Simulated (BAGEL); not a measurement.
# BSiNH6O (SMILES NBO[SiH3]) at HF/3-21G (density fitting with qzvpp-jkfit)

Aim: the vertical singlet–triplet gap of BSiNH6O at HF/3-21G (density fitting with qzvpp-jkfit), from 2 runs. 

Program for the calculation: BAGEL 1.2.2.

## Step 1: Starting point

The species is BSiNH6O (10 atoms), meant as a singlet with charge 0. SMILES: `NBO[SiH3]`. Geometry: relaxed at PBE0-D4/def2-TZVP. This is one conformer, not always the lowest.

Bond lengths: N1–B2 1.395 Å, B2–O3 1.370 Å, O3–Si4 1.641 Å, N1–H5 1.003 Å, N1–H6 1.006 Å, B2–H7 1.202 Å, Si4–H8 1.485 Å, Si4–H9 1.485 Å, Si4–H10 1.487 Å. Some angles: N1–B2–O3 119.4°, B2–O3–Si4 132.6°, N1–B2–H7 119.7°, O3–B2–H7 120.9°, B2–N1–H5 122.6°, B2–N1–H6 122.7°, O3–Si4–H8 108.9°, O3–Si4–H9 108.9°, O3–Si4–H10 110.8°, H5–N1–H6 114.7°.

## Step 2: The energy at HF/3-21G (density fitting with qzvpp-jkfit)

input.json reads:

```json
{ "bagel" : [

{
  "title" : "molecule",
  "basis" : "3-21g",
  "df_basis" : "qzvpp-jkfit",
  "angstrom" : true,
  "geometry" : [
    { "atom" : "N", "xyz" : [      -1.386100,       1.603800,      -0.346500 ] },
    { "atom" : "B", "xyz" : [      -0.205000,       0.862600,      -0.300600 ] },
    { "atom" : "O", "xyz" : [      -0.228700,      -0.407700,       0.212700 ] },
    { "atom" : "Si", "xyz" : [       0.936300,      -1.545100,       0.418500 ] },
    { "atom" : "H", "xyz" : [      -1.425000,       2.537300,      -0.712000 ] },
    { "atom" : "H", "xyz" : [      -2.265800,       1.244400,      -0.015900 ] },
    { "atom" : "H", "xyz" : [       0.817400,       1.344200,      -0.710600 ] },
    { "atom" : "H", "xyz" : [       1.027100,      -1.884200,       1.861000 ] },
    { "atom" : "H", "xyz" : [       0.560400,      -2.761900,      -0.344400 ] },
    { "atom" : "H", "xyz" : [       2.252600,      -1.044600,      -0.059300 ] }
  ]
},

{ "title" : "hf" },

{ "title" : "print", "file" : "orbitals.molden", "orbitals" : true }

]}
```

Run with:

```
$ BAGEL_NUM_THREADS=1 BAGEL input.json > input.out
```

Log:

```text
* using 1 threads per process

  ===============================================================
  ===============================================================

  *** Geometry ***

  { "atom" : "N", "xyz" : [     -2.619349,      3.030743,     -0.654790 ] },
  { "atom" : "B", "xyz" : [     -0.387394,      1.630078,     -0.568052 ] },
  { "atom" : "O", "xyz" : [     -0.432180,     -0.770441,      0.401945 ] },
  { "atom" : "Si", "xyz" : [      1.769351,     -2.919816,      0.790850 ] },
  { "atom" : "H", "xyz" : [     -2.692860,      4.794802,     -1.345485 ] },
  { "atom" : "H", "xyz" : [     -4.281741,      2.351575,     -0.030047 ] },
  { "atom" : "H", "xyz" : [      1.544662,      2.540170,     -1.342839 ] },
  { "atom" : "H", "xyz" : [      1.940938,     -3.560622,      3.516780 ] },
  { "atom" : "H", "xyz" : [      1.059003,     -5.219235,     -0.650822 ] },
  { "atom" : "H", "xyz" : [      4.256797,     -1.974008,     -0.112061 ] },

  Number of auxiliary basis functions:      465

  Since a DF basis is specified, we compute 2- and 3-index integrals:
    o Being stored without compression. Storage requirement is 0.010 GB

  Number of basis functions:       52
  Number of electrons      :       40

    * METHOD: MOLECULE                             0.13

  *** RHF ***

  === Nuclear Repulsion ===
   154.8060623085

      * DIIS with orbital gradients will be used.

  === RHF iteration (3-21g) ===
      0       -443.99680662          0.02810262           0.03
      1       -444.11025289          0.01596140           0.02
      2       -444.15285671          0.00174711           0.02
      3       -444.15367448          0.00069684           0.02
      4       -444.15376557          0.00006539           0.02
      5       -444.15376719          0.00001108           0.02
      6       -444.15376725          0.00000325           0.02
      7       -444.15376726          0.00000088           0.02
      8       -444.15376726          0.00000017           0.02
      9       -444.15376726          0.00000008           0.02
     10       -444.15376726          0.00000002           0.02
     11       -444.15376726          0.00000000           0.02
    * SCF iteration converged.

    * Permanent dipole moment:
           (    0.171349,    -0.311862,     0.089153) a.u.

    * METHOD: HF                                   0.39

    * METHOD: PRINT                                0.00

  ===============================================================
```

Wall time 0.68 s (1 thread of Arm Neoverse V2, shared host); peak memory 0.081 GiB.

## Step 3: The triplet, same level

input.json reads:

```json
{ "bagel": [

{
  "title": "molecule",
  "basis": "3-21g",
  "df_basis": "qzvpp-jkfit",
  "angstrom": true,
  "geometry": [
    { "atom": "N", "xyz": [      -1.386100,       1.603800,      -0.346500 ] },
    { "atom": "B", "xyz": [      -0.205000,       0.862600,      -0.300600 ] },
    { "atom": "O", "xyz": [      -0.228700,      -0.407700,       0.212700 ] },
    { "atom": "Si", "xyz": [       0.936300,      -1.545100,       0.418500 ] },
    { "atom": "H", "xyz": [      -1.425000,       2.537300,      -0.712000 ] },
    { "atom": "H", "xyz": [      -2.265800,       1.244400,      -0.015900 ] },
    { "atom": "H", "xyz": [       0.817400,       1.344200,      -0.710600 ] },
    { "atom": "H", "xyz": [       1.027100,      -1.884200,       1.861000 ] },
    { "atom": "H", "xyz": [       0.560400,      -2.761900,      -0.344400 ] },
    { "atom": "H", "xyz": [       2.252600,      -1.044600,      -0.059300 ] }
  ]
},

{ "title": "uhf", "nopen": 2 },

{ "title": "print", "file": "orbitals.molden", "orbitals": true }

]}
```

Run with:

```
$ BAGEL_NUM_THREADS=1 BAGEL input.json > input.out
```

Log:

```text
* using 1 threads per process

  ===============================================================
  ===============================================================

  *** Geometry ***

  { "atom" : "N", "xyz" : [     -2.619349,      3.030743,     -0.654790 ] },
  { "atom" : "B", "xyz" : [     -0.387394,      1.630078,     -0.568052 ] },
  { "atom" : "O", "xyz" : [     -0.432180,     -0.770441,      0.401945 ] },
  { "atom" : "Si", "xyz" : [      1.769351,     -2.919816,      0.790850 ] },
  { "atom" : "H", "xyz" : [     -2.692860,      4.794802,     -1.345485 ] },
  { "atom" : "H", "xyz" : [     -4.281741,      2.351575,     -0.030047 ] },
  { "atom" : "H", "xyz" : [      1.544662,      2.540170,     -1.342839 ] },
  { "atom" : "H", "xyz" : [      1.940938,     -3.560622,      3.516780 ] },
  { "atom" : "H", "xyz" : [      1.059003,     -5.219235,     -0.650822 ] },
  { "atom" : "H", "xyz" : [      4.256797,     -1.974008,     -0.112061 ] },

  Number of auxiliary basis functions:      465

  Since a DF basis is specified, we compute 2- and 3-index integrals:
    o Being stored without compression. Storage requirement is 0.010 GB

  Number of basis functions:       52
  Number of electrons      :       40

    * METHOD: MOLECULE                             0.13

  *** Open-shell HF ***

  === Nuclear Repulsion ===
   154.8060623085

      * DIIS with orbital gradients will be used.

  === UHF iteration (3-21g) ===
      0       -443.61717665          0.05576128           0.05
      1       -443.72466214          0.04376854           0.05
      2       -443.77364203          0.03295370           0.05
      3       -443.83000132          0.00337345           0.05
      4       -443.83368100          0.00263539           0.05
      5       -443.83744799          0.00250341           0.05
      6       -443.84403538          0.00208808           0.05
      7       -443.85163345          0.00141881           0.05
      8       -443.84935584          0.00315651           0.05
      9       -443.85503832          0.00030889           0.05
     10       -443.85518881          0.00014723           0.05
     11       -443.85524137          0.00025765           0.05
     12       -443.85528485          0.00011913           0.05
     13       -443.85529115          0.00003152           0.05
     14       -443.85529497          0.00002905           0.05
     15       -443.85529630          0.00002349           0.05
     16       -443.85529841          0.00001480           0.05
     17       -443.85529895          0.00000529           0.05
     18       -443.85529906          0.00000209           0.05
     19       -443.85529908          0.00000148           0.05
     20       -443.85529909          0.00000105           0.05
     21       -443.85529909          0.00000095           0.05
     22       -443.85529909          0.00000091           0.05
     23       -443.85529909          0.00000088           0.05
     24       -443.85529909          0.00000080           0.05
     25       -443.85529910          0.00000071           0.05
     26       -443.85529910          0.00000055           0.05
     27       -443.85529910          0.00000036           0.05
     28       -443.85529910          0.00000018           0.05
     29       -443.85529910          0.00000009           0.05
     30       -443.85529910          0.00000005           0.05
     31       -443.85529910          0.00000002           0.05
     32       -443.85529910          0.00000002           0.05
     33       -443.85529910          0.00000001           0.05
     34       -443.85529910          0.00000001           0.05
     35       -443.85529910          0.00000001           0.05
    * SCF iteration converged.

    * S^2 (UHF) is 2.0473

    * Permanent dipole moment:
           (    2.003128,    -2.362859,     0.519020) a.u.

    * METHOD: UHF                                  1.94

    * METHOD: PRINT                                0.00

  ===============================================================
```

It took 2.2 s on 1 thread of Arm Neoverse V2, shared host; peak memory 0.081 GiB.

## Step 4: Summary of results

Level: HF/3-21G (density fitting with qzvpp-jkfit).

| quantity | value |
| --- | --- |
| singlet: total energy | -444.15377 Eh |
| singlet: dipole moment | 0.93 D |
| singlet: HOMO energy | -10.97 eV |
| singlet: LUMO energy | 4.57 eV |
| singlet: HOMO–LUMO gap | 15.55 eV |
| triplet: total energy | -443.85530 Eh |
| triplet: dipole moment | 7.98 D |
| triplet: ⟨S²⟩ | 2.047 |
| vertical energy of the triplet above the singlet | 8.122 eV |

What this shows: At this shape the triplet lies 8.12 eV (784 kJ/mol) above the singlet.
